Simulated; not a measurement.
# Hf3Cr: structure types compared

2 trial structures of Hf3Cr are relaxed, then compared.

Method: DFT PBE, scalar-relativistic, plane waves, PAW.

### 1 Starting point

The structure is cubic, space group Pm-3m (No. 221). The conventional cell has a = 4.464 Å, b = 4.464 Å, c = 4.464 Å, α = 90.00°, β = 90.00°, γ = 90.00°. Hf (site symmetry 4/mmm) has 2 Cr at 2.23 Å as nearest neighbours. Cr (site symmetry m-3m) has 6 Hf at 2.23 Å as nearest neighbours.

As a file:

```xyz
4
Lattice="4.4639 0.0000 0.0000 0.0000 4.4639 0.0000 0.0000 0.0000 4.4639" Properties=species:S:1:pos:R:3 pbc="T T T"
Hf    2.2320    0.0000    0.0000
Hf    0.0000    2.2320    0.0000
Hf    0.0000    0.0000    2.2320
Cr    0.0000    0.0000    0.0000
```

This is candidate A: ReO3 type (Pm-3m, No. 221).

### 2 Quick check of gap, pressure and forces (candidate A)

File input.yaml:

```yaml
crystal:
  lattice:
    - [4.463913, 0.0, 0.0]
    - [0.0, 4.463913, 0.0]
    - [0.0, 0.0, 4.463913]
  atoms:
    - { symbol: Hf, position: [0.5, 0.0, 0.0] }
    - { symbol: Hf, position: [0.0, 0.5, 0.0] }
    - { symbol: Hf, position: [0.0, 0.0, 0.5] }
    - { symbol: Cr, position: [0.0, 0.0, 0.0], spin: 3.0 }
basis:
  ecutwfc: 420
kpoints:
  mp_grid: { grid: [4, 4, 4] }
hamiltonian:
  xc: pbe
scf:
  occupations: { method: gaussian, width: 0.1 }
  lower_state_search: "off"
output:
  forces: true
  stress: true
  eigenvalues: true
  populations: true
magnetization:
  spin_polarized: true
```

Started as:

```sh
dft run input.yaml --threads 1 --pin off --max-ram 2560MiB --backend cpu --events-out ev --progress --plain --runs-dir out
```

The program printed (excerpt; [...] marks lines left out):

```text
[...]
SCF converged after 18 iterations
Magnetization: -0.0000 μB (46.0000 up, 46.0000 down)
Absolute magnetization: 0.0000 μB (∫|ρ↑−ρ↓|, with the PAW one-centre terms)
Spin contamination: 0.0000 ħ² per cell (⟨S²⟩ above its minimum at these occupations)
Per-site moments (μB) at R_I (Å): [(-2.734328673193279e-6, 0.92068205625), (-2.7343286730850916e-6, 0.92068205625), (-2.734328673025425e-6, 0.92068205625), (-1.6236533279003615e-6, 0.92068205625)]
Free energy (F): -50535.243086 eV
[...]
E sigma→0 (E₀):  -50535.228184 eV
Entropy (-TS):   -0.029804 eV (-7.451 meV/atom)
Fermi energy:    16.920940 eV
[...]
--- Forces (eV/Å), atoms counted from 1 ---
  atom   1  Hf     0.00000000    -0.00000000     0.00000000
  atom   2  Hf     0.00000000     0.00000000    -0.00000000
  atom   3  Hf     0.00000000     0.00000000     0.00000000
  atom   4  Cr    -0.00000000    -0.00000000    -0.00000000
[...]
--- Stress (GPa, compression-positive) ---
       26.350196       0.000000       0.000000
        0.000000      26.350196      -0.000000
        0.000000       0.000000      26.350196
  P = ⅓ Tr σ = 26.3502 GPa (263.502 kbar)
--- Band table (eV; the first three rows and the last of 20) ---
[...]
--- Löwdin populations: 4 sites ---
  site symbol       q [e]    m [muB]
     0     Hf     25.8831    -0.0000
     1     Hf     25.8831    -0.0000
     2     Hf     25.8831    -0.0000
     3     Cr     14.1823    -0.0000
  spilling = 0.001832 (of n_electrons = 92.000000)
```

It took 12 s on 1 thread of Arm Neoverse V2, shared host; peak memory 0.4 GiB.

By site:

| atom | Löwdin electrons |
| --- | --- |
| Hf1 | 25.88 |
| Hf2 | 25.88 |
| Hf3 | 25.88 |
| Cr4 | 14.18 |

The Löwdin counts miss 0.17 of the 92 electrons, which the atomic orbitals do not span, so they are no charges.

The probe gives pressure 26.4 GPa, largest force 0.00 eV/Å, gap on this mesh none (metal). Stress or forces are large, so a loose relaxation on a coarse mesh comes first.

### 3 Coarse relaxation (candidate A)

input.yaml, as its differences from that of step 2:

```diff
@@ -9,3 +9,3 @@
     - { symbol: Hf, position: [0.0, 0.0, 0.5] }
-    - { symbol: Cr, position: [0.0, 0.0, 0.0], spin: 3.0 }
+    - { symbol: Cr, position: [0.0, 0.0, 0.0] }
 basis:
@@ -23,4 +23,6 @@
   eigenvalues: true
-  populations: true
-magnetization:
-  spin_polarized: true
+relax:
+  adjacent_minimum: "off"
+  f_tol: 0.04
+  max_steps: 70
+  cell: { stress_tol: 0.4 }
```

Started as:

```sh
dft run input.yaml --threads 1 --pin off --max-ram 2560MiB --backend cpu --events-out ev --progress --plain --runs-dir out
```

The program printed:

```text
Warning: RAYON_NUM_THREADS=1 ignored (pool sized by the plan → 1); use --threads N
Engine: dft, aarch64-unknown-linux-gnu
Pseudopotentials: kind: paw
Pseudopotential: Hf, paw, valence charge 26, recommended cutoff 420 eV (normal), Hf.paw
Pseudopotential: Cr, paw, valence charge 14, recommended cutoff 420 eV (normal), Cr.paw
Functional definition: PBE
  parameter kappa = 0.804
  parameter beta = 0.06672455060314922
  exchange = pbe_x(kappa = kappa, mu = beta*pi^2/3)
  correlation = pbe_c(beta = beta)
Crystal: 4 atoms, lattice volume = 88.950 Å³
Basis set: ecut = 420 eV, 1743 PW (Γ), exchange–correlation on 60×60×60 points (8 copies of the dense FFT grid, shifted against one another)
Bands: 56, of which v1, the nominal top of the filled ones, is band 46 counted from 1 (45 counted from 0)
Symmetry: 48 space group operations
Space group: Pm-3m (ITA 221), of the structure as read, at distance tolerance 4.5e-5 Å
k-points: 10 of 64
Non-local potential: Hf, projectors of the file, l = 0: 3, l = 1: 2, l = 2: 2, l = 3: 3
Non-local potential: Cr, projectors of the file, l = 0: 3, l = 1: 2, l = 2: 3, l = 3: 1
PAW form: soft (Blöchl's): semilocal exchange-correlation on the pseudo side does not see the compensation charge
PAW one-centre angular grid: Hf, 590 points (default); XC on 64 Gauss nodes
PAW one-centre angular grid: Cr, 590 points (default); XC on 64 Gauss nodes
Initial density: superposition of atomic densities (neutral atoms: chi_scale 0, normalization atom), corrected by the library's trained network
Initial wavefunctions: pseudopotential atomic-orbital guess
Functional: x = pbe(κ = 0.804, μ = 0.2195149727645171), c = pbe(β = 0.06672455060314922)
SCF iter   1: F=—  HF=-50535.288608 eV  |F-HF|=—  |Δ(HF+E_count)|=         —  Δρ=2.32e-2  dr2=4.61e-1  ethr=1.77e-3  ⟨swp⟩=4.6  Hψ=1861  notcnv=0
preconditioner: auto → LDOS  [metal: Δε(μ)=0.042 eV  Ē_g=16.470 eV  σ=0.100 eV  W_gap=0.23  n_scr=26 (ndim 8)  ℏωp=34.8 eV  f_vac=0.067  D(μ)=5.74/eV (n_scr^D=56)  β→1.0]
SCF iter   2: F=—  HF=-50535.401326 eV  |F-HF|=—  |Δ(HF+E_count)|=   1.13e-1  Δρ=4.46e-2  dr2=1.90e0  ethr=5.01e-4  ⟨swp⟩=2.6  Hψ=1197  notcnv=0  defer=30  recentre
SCF iter   3: F=—  HF=-50535.255250 eV  |F-HF|=—  |Δ(HF+E_count)|=   1.46e-1  Δρ=1.25e-2  dr2=1.36e-1  ethr=5.01e-4  ⟨swp⟩=2.8  Hψ=1076  notcnv=0  defer=30
SCF iter   4: F=—  HF=-50535.243441 eV  |F-HF|=—  |Δ(HF+E_count)|=   1.18e-2  Δρ=1.02e-3  dr2=1.36e-3  ethr=1.48e-4  ⟨swp⟩=2.0  Hψ=727  notcnv=0  defer=28
SCF iter   5: F=—  HF=-50535.243067 eV  |F-HF|=—  |Δ(HF+E_count)|=   3.74e-4  Δρ=7.51e-4  dr2=5.96e-4  ethr=1.47e-6  ⟨swp⟩=2.0  Hψ=976  notcnv=0  defer=28
SCF iter   6: F=—  HF=-50535.243048 eV  |F-HF|=—  |Δ(HF+E_count)|=   1.89e-5  Δρ=2.18e-4  dr2=4.06e-5  ethr=6.48e-7  ⟨swp⟩=2.8  Hψ=958  notcnv=0  defer=28
SCF iter   7: F=—  HF=-50535.243087 eV  |F-HF|=—  |Δ(HF+E_count)|=   3.87e-5  Δρ=6.69e-5  dr2=4.48e-6  ethr=4.42e-8  ⟨swp⟩=2.0  Hψ=613  notcnv=0  defer=28
SCF iter   8: F=—  HF=-50535.243087 eV  |F-HF|=—  |Δ(HF+E_count)|=   2.55e-8  Δρ=3.28e-5  dr2=9.71e-7  ethr=4.87e-9  ⟨swp⟩=2.0  Hψ=555  notcnv=0  defer=28
SCF iter   9: F=-50535.243086 eV  HF=-50535.243086 eV  |F-HF|=2.01e-9  |Δ(HF+E_count)|=   9.18e-8  Δρ=3.97e-6  dr2=1.38e-8  ethr=1.09e-10  ⟨swp⟩=9.3  Hψ=2680  notcnv=0
SCF 1 converged in 9 iterations: F = -50535.243086 eV  dr2 = 1.38e-8
relax step   1: F+E_penalty+E_count = -50535.24308648 eV  Δ(F+E_penalty+E_count) = +0.000e0 eV  max|allowed force component| = 2.987e-28 eV/Å  Δτ_max = 0.0000 Å  P = +26.350 GPa  Ω = 88.950 Å³  (9 SCF iters, dr2 threshold 1.00e-7 eV, accepted)
Crystal: 4 atoms, lattice volume = 102.305 Å³
Basis set: ecut = 420 eV, 2007 PW (Γ), exchange–correlation on 60×60×60 points (8 copies of the dense FFT grid, shifted against one another)
Initial density: handed on by an earlier stage of this run
Initial wavefunctions: those handed on with the density
iter 1 solved again at ethr=1.57e-3 eV; its pass at ethr=3.10e-3 eV (dr2=1.44e0 eV) is discarded
SCF iter   1: F=—  HF=-50536.752263 eV  |F-HF|=—  |Δ(HF+E_count)|=         —  Δρ=2.81e-2  dr2=1.44e0  ethr=1.57e-3  ⟨swp⟩=1.0  Hψ=2960  notcnv=0
preconditioner: auto → LDOS  [metal: Δε(μ)=0.014 eV  Ē_g=16.216 eV  σ=0.100 eV  W_gap=0.08  n_scr=26 (ndim 8)  ℏωp=32.4 eV  f_vac=0.114  D(μ)=7.77/eV (n_scr^D=80)  β→1.0]
SCF iter   2: F=—  HF=-50536.678221 eV  |F-HF|=—  |Δ(HF+E_count)|=   7.40e-2  Δρ=2.36e-2  dr2=5.72e-1  ethr=1.56e-3  ⟨swp⟩=2.2  Hψ=727  notcnv=0
SCF iter   3: F=—  HF=-50536.639859 eV  |F-HF|=—  |Δ(HF+E_count)|=   3.84e-2  Δρ=7.20e-3  dr2=6.14e-2  ethr=6.22e-4  ⟨swp⟩=2.0  Hψ=772  notcnv=0  defer=27
SCF iter   4: F=—  HF=-50536.637012 eV  |F-HF|=—  |Δ(HF+E_count)|=   2.85e-3  Δρ=1.28e-3  dr2=1.96e-3  ethr=6.68e-5  ⟨swp⟩=2.0  Hψ=607  notcnv=0  defer=27
SCF iter   5: F=—  HF=-50536.637208 eV  |F-HF|=—  |Δ(HF+E_count)|=   1.95e-4  Δρ=5.61e-4  dr2=2.85e-4  ethr=2.13e-6  ⟨swp⟩=2.2  Hψ=953  notcnv=0  defer=27
SCF iter   6: F=—  HF=-50536.637044 eV  |F-HF|=—  |Δ(HF+E_count)|=   1.64e-4  Δρ=3.43e-4  dr2=1.26e-4  ethr=3.10e-7  ⟨swp⟩=2.8  Hψ=1118  notcnv=0  defer=27
SCF iter   7: F=—  HF=-50536.637032 eV  |F-HF|=—  |Δ(HF+E_count)|=   1.21e-5  Δρ=5.61e-5  dr2=2.50e-6  ethr=1.37e-7  ⟨swp⟩=2.9  Hψ=992  notcnv=0  defer=27
SCF iter   8: F=-50536.637033 eV  HF=-50536.637033 eV  |F-HF|=2.41e-8  |Δ(HF+E_count)|=   1.27e-6  Δρ=1.13e-5  dr2=1.31e-7  ethr=4.35e-10  ⟨swp⟩=9.9  Hψ=2746  notcnv=0
SCF 2 converged in 8 iterations: F = -50536.637033 eV  dr2 = 1.31e-7
relax step   2: F+E_penalty+E_count = -50536.63703305 eV  Δ(F+E_penalty+E_count) = -1.394e0 eV  max|allowed force component| = 1.647e-29 eV/Å  Δτ_max = 0.0000 Å  P = +9.109 GPa  Ω = 102.305 Å³  energy of the carried Pulay correction = -8.507e-3 eV  (8 SCF iters, dr2 threshold 4.00e-7 eV, accepted)
Crystal: 4 atoms, lattice volume = 111.097 Å³
Basis set: ecut = 420 eV, 2109 PW (Γ), exchange–correlation on 60×60×60 points (8 copies of the dense FFT grid, shifted against one another)
iter 1 solved again at ethr=2.40e-4 eV; its pass at ethr=3.10e-3 eV (dr2=2.21e-1 eV) is discarded
SCF iter   1: F=—  HF=-50536.955021 eV  |F-HF|=—  |Δ(HF+E_count)|=         —  Δρ=1.05e-2  dr2=2.22e-1  ethr=2.40e-4  ⟨swp⟩=2.0  Hψ=2814  notcnv=0
preconditioner: auto → LDOS  [metal: Δε(μ)=0.029 eV  Ē_g=16.102 eV  σ=0.100 eV  W_gap=0.16  n_scr=32 (ndim 8)  ℏωp=31.1 eV  f_vac=0.118  D(μ)=7.26/eV (n_scr^D=80)  β→1.0]
SCF iter   2: F=—  HF=-50536.933614 eV  |F-HF|=—  |Δ(HF+E_count)|=   2.14e-2  Δρ=2.68e-3  dr2=4.39e-3  ethr=2.40e-4  ⟨swp⟩=2.0  Hψ=714  notcnv=0
SCF iter   3: F=—  HF=-50536.936540 eV  |F-HF|=—  |Δ(HF+E_count)|=   2.93e-3  Δρ=4.71e-3  dr2=2.89e-2  ethr=4.78e-6  ⟨swp⟩=2.1  Hψ=1113  notcnv=0
SCF iter   4: F=—  HF=-50536.934518 eV  |F-HF|=—  |Δ(HF+E_count)|=   2.02e-3  Δρ=4.67e-4  dr2=5.39e-4  ethr=4.78e-6  ⟨swp⟩=2.0  Hψ=1022  notcnv=0
SCF iter   5: F=—  HF=-50536.934502 eV  |F-HF|=—  |Δ(HF+E_count)|=   1.54e-5  Δρ=2.45e-4  dr2=4.69e-5  ethr=5.86e-7  ⟨swp⟩=3.0  Hψ=1135  notcnv=0
SCF iter   6: F=—  HF=-50536.934508 eV  |F-HF|=—  |Δ(HF+E_count)|=   6.07e-6  Δρ=9.14e-5  dr2=9.48e-6  ethr=5.10e-8  ⟨swp⟩=2.9  Hψ=1397  notcnv=0
SCF iter   7: F=—  HF=-50536.934504 eV  |F-HF|=—  |Δ(HF+E_count)|=   4.62e-6  Δρ=2.34e-5  dr2=5.23e-7  ethr=1.03e-8  ⟨swp⟩=2.0  Hψ=1008  notcnv=0
SCF iter   8: F=-50536.934504 eV  HF=-50536.934504 eV  |F-HF|=3.02e-7  |Δ(HF+E_count)|=   1.13e-7  Δρ=1.51e-5  dr2=3.38e-7  ethr=4.35e-10  ⟨swp⟩=5.3  Hψ=2264  notcnv=0
SCF 3 converged in 8 iterations: F = -50536.934504 eV  dr2 = 3.38e-7
relax step   3: F+E_penalty+E_count = -50536.93450359 eV  Δ(F+E_penalty+E_count) = -2.975e-1 eV  max|allowed force component| = 5.640e-29 eV/Å  Δτ_max = 0.0000 Å  P = +2.385 GPa  Ω = 111.097 Å³  energy of the carried Pulay correction = -1.349e-2 eV  (8 SCF iters, dr2 threshold 4.00e-7 eV, accepted)
[... 12 lines left out ...]
relax step   4: F+E_penalty+E_count = -50536.96112674 eV  Δ(F+E_penalty+E_count) = -2.662e-2 eV  max|allowed force component| = 1.670e-29 eV/Å  Δτ_max = 0.0000 Å  P = +0.219 GPa  Ω = 114.589 Å³  energy of the carried Pulay correction = -1.535e-2 eV  (7 SCF iters, dr2 threshold 4.00e-7 eV, accepted)
[... 14 lines left out ...]
relax step   5: F+E_penalty+E_count = -50536.98969090 eV  Δ(F+E_penalty+E_count) = -2.856e-2 eV  max|allowed force component| = 4.799e-30 eV/Å  Δτ_max = 0.0000 Å  P = +0.597 GPa  Ω = 114.589 Å³  stress off target by 5.97e-1 GPa  SCF on the basis re-selected at this cell (its energy is not comparable with the rows above)  (9 SCF iters)
[... 13 lines left out ...]
relax step   6: F+E_penalty+E_count = -50536.99136418 eV  Δ(F+E_penalty+E_count) = -1.673e-3 eV  max|allowed force component| = 1.887e-29 eV/Å  Δτ_max = 0.0000 Å  P = +0.028 GPa  Ω = 115.585 Å³  energy of the carried Pulay correction = -2.629e-4 eV  (7 SCF iters, dr2 threshold 4.00e-7 eV, accepted)
iter 1 solved again at ethr=5.78e-8 eV; its pass at ethr=3.10e-3 eV (dr2=5.32e-5 eV) is discarded
SCF iter   1: F=—  HF=-50536.991397 eV  |F-HF|=—  |Δ(HF+E_count)|=         —  Δρ=9.33e-5  dr2=4.42e-7  ethr=5.78e-8  ⟨swp⟩=4.0  Hψ=3353  notcnv=0
preconditioner: auto → LDOS  [metal: Δε(μ)=0.086 eV  Ē_g=16.087 eV  σ=0.100 eV  W_gap=0.44  n_scr=32 (ndim 8)  ℏωp=30.5 eV  f_vac=0.118  D(μ)=6.83/eV (n_scr^D=80)  β→1.0]
SCF iter   2: F=—  HF=-50536.991525 eV  |F-HF|=—  |Δ(HF+E_count)|=   1.28e-4  Δρ=6.92e-6  dr2=4.24e-8  ethr=4.81e-10  ⟨swp⟩=2.5  Hψ=1128  notcnv=0
SCF iter   3: F=—  HF=-50536.991524 eV  |F-HF|=—  |Δ(HF+E_count)|=   5.83e-7  Δρ=8.96e-6  dr2=8.09e-8  ethr=4.61e-11  ⟨swp⟩=2.9  Hψ=1137  notcnv=0
SCF iter   4: F=—  HF=-50536.991524 eV  |F-HF|=—  |Δ(HF+E_count)|=   3.77e-7  Δρ=4.47e-6  dr2=2.05e-8  ethr=4.61e-11  ⟨swp⟩=2.0  Hψ=839  notcnv=0
SCF iter   5: F=-50536.991525 eV  HF=-50536.991525 eV  |F-HF|=2.87e-9  |Δ(HF+E_count)|=   1.15e-7  Δρ=9.00e-7  dr2=8.77e-10  ethr=2.78e-12  ⟨swp⟩=4.7  Hψ=2713  notcnv=0
SCF 7 converged in 5 iterations: F = -50536.991525 eV  dr2 = 8.77e-10
relax step   7: F+E_penalty+E_count = -50536.99152453 eV  Δ(F+E_penalty+E_count) = -1.603e-4 eV  max|allowed force component| = 3.116e-29 eV/Å  Δτ_max = 0.0000 Å  P = +0.026 GPa  Ω = 115.585 Å³  stress off target by 2.63e-2 GPa  SCF on the basis re-selected at this cell (its energy is not comparable with the rows above)  (5 SCF iters)
basis re-selected at this cell: Δ(F+E_penalty+E_count) = -1.603e-4 eV, ΔP = -0.001 GPa vs the last step (what re-selecting the basis moved, of the pressure what is left beyond the Pulay correction that the steps carried, after the strain that the cell walked since its last selection, with what the two solves' SCF thresholds leave and, on support functions, any second-order correction that the steps lacked; it is no measure of the basis error at this ecutwfc). This SCF's stress stands 2.63e-2 GPa from its target on what of the cell is left free (relax.cell.stress_tol is 4.00e-1 GPa) and its largest allowed force component is 3.12e-29 eV/Å (relax.f_tol is 4.00e-2 eV/Å): within both
SCF converged after 5 iterations
Free energy (F): -50536.991525 eV
Harris-Foulkes:  -50536.991525 eV  (|F-HF|=2.87e-9)
Internal energy: -50536.957374 eV  (E = F + TS)
E sigma→0 (E₀):  -50536.974449 eV
Entropy (-TS):   -0.034150 eV (-8.538 meV/atom)
Fermi energy:    12.424971 eV
--- Per-component energies (eV) ---
  E_band       = -736.385714
  E_kinetic    = 1616.141104
  E_local      = -22963.575944  (includes V_loc(G=0)·N_el)
  E_nonlocal   = -3648.150518
  E_hartree    = 10606.561777
  E_xc         = -1036.072170
  E_vxc        = -971.418979  (∫ρ·V_xc dr)
  E_paw        = -21983.304561  (= ΣΔE_a)
  E_vpaw       = 4017.493517  (= ΣTr[D̂ρ^β])
  E_aug_tail   = 0.000362  (compensation charges beyond the density's cutoff)
  E_ewald      = -13128.557425
  E_smearing   = -0.034150  (= −TS)
  E_closure    = 0.000000  (closes the sum)
  Σ components = -50536.991525   (vs F -50536.991525, Δ=0.00e0)
--- Forces (eV/Å), atoms counted from 1 ---
  atom   1  Hf     0.00000000     0.00000000     0.00000000
  atom   2  Hf    -0.00000000    -0.00000000    -0.00000000
  atom   3  Hf    -0.00000000    -0.00000000     0.00000000
  atom   4  Cr    -0.00000000    -0.00000000    -0.00000000
  max |Σ_I F_I| component: 4.37e-29 eV/Å
--- Stress (GPa, compression-positive) ---
        0.026294       0.000000       0.000000
        0.000000       0.026294       0.000000
        0.000000       0.000000       0.026294
  P = ⅓ Tr σ = 0.0263 GPa (0.263 kbar)
--- Band table (eV; the first three rows and the last of 10) ---
  k-point 0: bands = ["-58.2617", "-49.9507", "-49.9370", "-49.9370", "-29.7717", "-29.7717", "-29.7717", "-18.7128", "-18.7128", "-18.7128", "-18.6511", "-18.6511", "-18.6511", "-18.3447", "-18.3447", "-18.3447", "-0.0097", "-0.0097", "-0.0097", "-0.0017", "-0.0017", "-0.0017", "0.0782", "0.0965", "0.0965", "0.0965", "0.1047", "0.1047", "0.1449", "0.1449", "0.1449", "0.1566", "0.1566", "0.1566", "0.1663", "0.1663", "0.1663", "6.4311", "9.4876", "9.4876", "9.4876", "10.1275", "10.1275", "10.4638", "11.5162", "11.5162", "14.1915", "14.1915", "14.1915", "14.5789", "14.5789", "14.5789", "16.1590", "16.1590", "16.1590", "16.8893"]
  k-point 1: bands = ["-58.2613", "-49.9494", "-49.9398", "-49.9370", "-29.7715", "-29.7715", "-29.7528", "-18.7027", "-18.7017", "-18.7017", "-18.6569", "-18.6569", "-18.6522", "-18.4100", "-18.3517", "-18.3517", "-0.0099", "-0.0083", "-0.0083", "-0.0027", "-0.0027", "-0.0017", "0.0813", "0.0966", "0.0967", "0.0967", "0.1010", "0.1047", "0.1442", "0.1447", "0.1447", "0.1536", "0.1536", "0.1554", "0.1588", "0.1663", "0.1663", "6.9157", "9.5487", "9.8468", "9.8468", "9.9990", "10.2487", "10.9355", "11.4994", "11.8929", "13.3620", "13.3620", "13.5043", "14.3884", "14.4228", "14.4228", "15.8283", "16.0942", "16.2141", "16.2141"]
  k-point 2: bands = ["-58.2610", "-49.9461", "-49.9445", "-49.9370", "-29.7713", "-29.7713", "-29.7338", "-18.6857", "-18.6833", "-18.6833", "-18.6699", "-18.6699", "-18.6534", "-18.4821", "-18.3589", "-18.3589", "-0.0102", "-0.0054", "-0.0054", "-0.0053", "-0.0053", "-0.0017", "0.0867", "0.0952", "0.0968", "0.0970", "0.0970", "0.1046", "0.1436", "0.1444", "0.1444", "0.1508", "0.1508", "0.1517", "0.1542", "0.1663", "0.1663", "7.6406", "9.4182", "9.6131", "10.3461", "10.3767", "10.3767", "11.1044", "12.2827", "12.5215", "12.5215", "12.6535", "13.4836", "14.1681", "14.1681", "14.1941", "14.4300", "14.6218", "16.0470", "16.2103"]
  k-point 9: bands = ["-58.2594", "-49.9445", "-49.9445", "-49.9445", "-29.7331", "-29.7331", "-29.7331", "-18.7687", "-18.7687", "-18.7687", "-18.6580", "-18.5737", "-18.5737", "-18.5737", "-18.3914", "-18.3914", "-0.0106", "-0.0106", "-0.0106", "-0.0007", "-0.0007", "-0.0007", "0.0867", "0.0867", "0.0933", "0.0933", "0.0933", "0.1209", "0.1260", "0.1260", "0.1260", "0.1470", "0.1549", "0.1549", "0.1664", "0.1664", "0.1664", "9.6131", "9.6131", "9.6131", "11.1276", "11.5439", "11.5439", "11.5439", "12.2431", "12.8493", "12.8493", "13.2148", "13.2148", "13.2148", "14.3261", "14.3261", "14.3261", "14.4498", "14.4498", "14.4498"]
--- Relaxed structure (5 steps of the walk, 5 accepted, 2 SCFs on fresh bases) ---
  F+E_penalty+E_count = -50536.99152453 eV   max|allowed force component| = 3.116e-29 eV/Å   (the final SCF, on the basis selected at the relaxed cell)
  cell:  # Å, volume = 115.5850 Å³
    - [4.871175835365746, -1.6290157446275368e-33, -3.2419820730518475e-33]
    - [-3.009265538105056e-33, 4.871175835365746, 1.1234591342258877e-34]
    - [-3.177784408238939e-33, -1.6049416203226965e-35, 4.871175835365746]
  atoms:
    - { symbol: Hf, position: [0.5, -9.563682603265898e-34, 5.752591039553695e-35] }
    - { symbol: Hf, position: [5.680683651561704e-34, 0.5, 2.8762955197711465e-35] }
    - { symbol: Hf, position: [3.3796472357378626e-34, 2.516758579810485e-34, 0.5] }
    - { symbol: Cr, position: [-4.673980219645459e-34, 3.3796472357379584e-34, 1.4381477598898574e-34] }
```

Wall time 28 s (1 thread of Arm Neoverse V2, shared host); peak memory 0.41 GiB.

Relaxation path:

```csv
step,E - E(step 1) (eV/cell),largest force component (eV/Å),pressure (GPa),volume (Å³)
1,0.0000,0.0000,26.35,88.95
2,-1.3939,0.0000,9.11,102.31
3,-1.6914,0.0000,2.39,111.10
4,-1.7180,0.0000,0.22,114.59
5,-1.7466,0.0000,0.60,114.59
6,-1.7483,0.0000,0.03,115.58
7,-1.7484,0.0000,0.03,115.58
```

Step 1 is the start. Steps 5, 7 each repeat the geometry before them on a plane-wave basis chosen anew, so the energy can jump there without any move.

|  | before | after | change |
| --- | --- | --- | --- |
| a (Å) | 4.464 | 4.871 | +9.1 % |
| b (Å) | 4.464 | 4.871 | +9.1 % |
| c (Å) | 4.464 | 4.871 | +9.1 % |
| volume (Å³/atom) | 22.24 | 28.90 | +29.9 % |
| shortest distance (Å) | 2.232 | 2.436 | +9.1 % |
| space group (0.01 Å) | Pm-3m | Pm-3m | same |

The run keeps the 48 symmetry operations of the start, so it could not have lowered the symmetry.

(Continued in part 2 of 3.)
